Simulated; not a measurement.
Debugging a geometry optimisation of C3H3BrS, SMILES C=C=C(S)Br (unnamed code through its Python package).

`opt_c3h3brs.py`
```python
'''Relax the C3H3BrS molecule.'''

import dft as az
import numpy as np
import pandas as pd

GEOMETRY = '''
C     0.47020    1.22250    0.77780
C     0.07280    0.32360   -0.06260
C    -0.30090   -0.61180   -0.90120
S    -0.56630   -2.18550   -0.35120
Br   -0.34110   -0.18540   -2.69750
H     1.46460    1.44830    1.01070
H    -0.29830    1.92150    1.20900
H    -0.40890   -1.99030    0.95920
'''

c3h3brs = az.Crystal.molecule()
for line in GEOMETRY.strip().splitlines():
    symbol, *xyz = line.split()
    c3h3brs = c3h3brs.atom(symbol, [float(v) for v in xyz])

job = c3h3brs.calculation().basis(gaussian='def2-SVP').functional('B3LYP', dispersion='d3bj')
symbols = [site.symbol for site in c3h3brs.cartesian_sites]
start = np.array([site.position_ang for site in c3h3brs.cartesian_sites], dtype=float)
def progress(event):
    if event['event'] == 'relax_step':
        row = event['data']
        print(f'step {row["step"]:3d}  E = {row["lagrangian_ev"]:.6f} eV  max force {row["allowed_force_max_ev_ang"]:.4f} eV/A')


r = job.relax(force_tolerance=0.02, max_steps=30).session().execute(on_event=progress).report
end = np.array(r['positions_ang'])

print('reference energy %16.6f eV' % r['reference_energy_ev'])
print('total energy     %16.6f eV' % r['free_energy_ev'])
print('occupied (up, down):', r['n_occupied'], ' virtual:', r['n_virtual'], ' frozen:', r['n_frozen'])

print('bond        before    after (A)')
for i, j in [(0, 1), (0, 5), (0, 6), (1, 2), (2, 3), (2, 4), (3, 7)]:
    d0, d1 = (np.linalg.norm(xyz[i] - xyz[j]) for xyz in (start, end))
    print(f'{symbols[i]}{i}-{symbols[j]}{j}'.ljust(10), f'{d0:8.4f} {d1:8.4f}')
for i, j, k in [(1, 0, 5), (1, 0, 6), (5, 0, 6), (0, 1, 2), (1, 2, 3), (1, 2, 4), (3, 2, 4), (2, 3, 7)]:
    u, v = end[i] - end[j], end[k] - end[j]
    print(f'angle {symbols[i]}{i}-{symbols[j]}{j}-{symbols[k]}{k}: {np.degrees(np.arccos(np.clip(u @ v / np.linalg.norm(u) / np.linalg.norm(v), -1, 1))):.2f} deg')

charges = r['charge_distribution']
table = pd.DataFrame({'atom': symbols, 'mulliken': charges['mulliken_charges_e'], 'lowdin': charges['lowdin_charges_e']})
print(table.round(3).to_string())
print('dipole (e A):', np.round(charges['dipole_moment_e_ang'], 4) + 0.0)
with open('c3h3brs_opt.xyz', 'w') as handle:
    handle.write(f'{len(symbols)}\nrelaxed C3H3BrS\n')
    handle.writelines(f'{s:2s} {x:11.6f} {y:11.6f} {z:11.6f}\n' for s, (x, y, z) in zip(symbols, end))
```

```console
$ python opt_c3h3brs.py
Traceback (most recent call last):
  File "opt_c3h3brs.py", line 32, in <module>
    r = job.relax(force_tolerance=0.02, max_steps=30).session().execute(on_event=progress).report
        ^^^^^^^^^^^^^^^^^^^^^^^^^^^^^^^^^^^^^^^^^^^^^^^^^^^^^^^^^^^^^^^
  ...
AttributeError: 'dft.Session' object has no attribute 'execute'
```
(Library frames cut from the traceback.)

Find the fault and give the corrected script.

The fault: a session has to be planned before it's executed. The cap on steps that the faulty run carried goes too. The correction:

```diff
--- before
+++ after
@@ -31,3 +31,3 @@
 
-r = job.relax(force_tolerance=0.02, max_steps=30).session().execute(on_event=progress).report
+r = job.relax(force_tolerance=0.02).session().plan().execute(on_event=progress).report
 end = np.array(r['positions_ang'])
```

The mended script runs so:

Output of `python opt_c3h3brs.py`:
```text
step   1  E = -84026.532848 eV  max force 3.1858 eV/A
step   2  E = -84026.576795 eV  max force 2.7310 eV/A
step   3  E = -84026.880759 eV  max force 0.8456 eV/A
step   4  E = -84026.854377 eV  max force 0.4161 eV/A
step   5  E = -84026.926014 eV  max force 0.0816 eV/A
step   6  E = -84026.926638 eV  max force 0.0621 eV/A
step   7  E = -84026.926948 eV  max force 0.0086 eV/A
reference energy    -84026.525663 eV
total energy        -84026.927196 eV
occupied (up, down): [36, 36]  virtual: [71, 71]  frozen: 0
bond        before    after (A)
C0-C1        1.2931   1.3106
C0-H5        1.0460   1.0974
C0-H6        1.1248   1.0974
C1-C2        1.3107   1.3066
C2-S3        1.6880   1.7793
C2-Br4       1.8467   1.9190
S3-H7        1.3342   1.3544
angle C1-C0-H5: 121.57 deg
angle C1-C0-H6: 121.55 deg
angle H5-C0-H6: 116.89 deg
angle C0-C1-C2: 179.55 deg
angle C1-C2-S3: 127.89 deg
angle C1-C2-Br4: 120.45 deg
angle S3-C2-Br4: 111.66 deg
angle C2-S3-H7: 95.55 deg
  atom  mulliken  lowdin
0    C    -0.176   0.031
1    C     0.179  -0.141
2    C    -0.243  -0.394
3    S     0.058   0.309
4   Br    -0.012   0.184
5    H     0.064   0.022
6    H     0.064   0.022
7    H     0.066  -0.032
dipole (e A): [0.0806 0.1276 0.4105]
```

`c3h3brs_opt.xyz`, as written:
```text
8
relaxed C3H3BrS
C     0.460478    1.333107    0.786239
C     0.110450    0.372162   -0.033350
C    -0.240508   -0.591841   -0.842476
S    -0.634187   -2.276927   -0.428630
Br   -0.382980   -0.274309   -2.729675
H     1.512622    1.520946    1.035262
H    -0.284701    1.990708    1.251686
H    -0.449073   -2.130946    0.905144
```

Caveats:
- Total energies depend on the basis set; only differences at equal settings carry meaning.
- The end point is the stationary point reached from this start; no frequency run checks that it is a minimum, and the basis set is modest.
- The Löwdin charges here are taken after orthogonalising the functions within each atom; they differ from plain Löwdin charges, and their signs can be unphysical.
- Total less reference energy is the dispersion correction.
- b3lyp holds the VWN-RPA fit, as in Gaussian; the form of ORCA and Turbomole is b3lyp5.
- Run time: 33 s on 1 thread of Intel(R) Xeon(R) Platinum 8488C (Sapphire Rapids) (shared host), peak memory 0.38 GiB.

(Lines on the test bed's own set-up are left out of the output.)
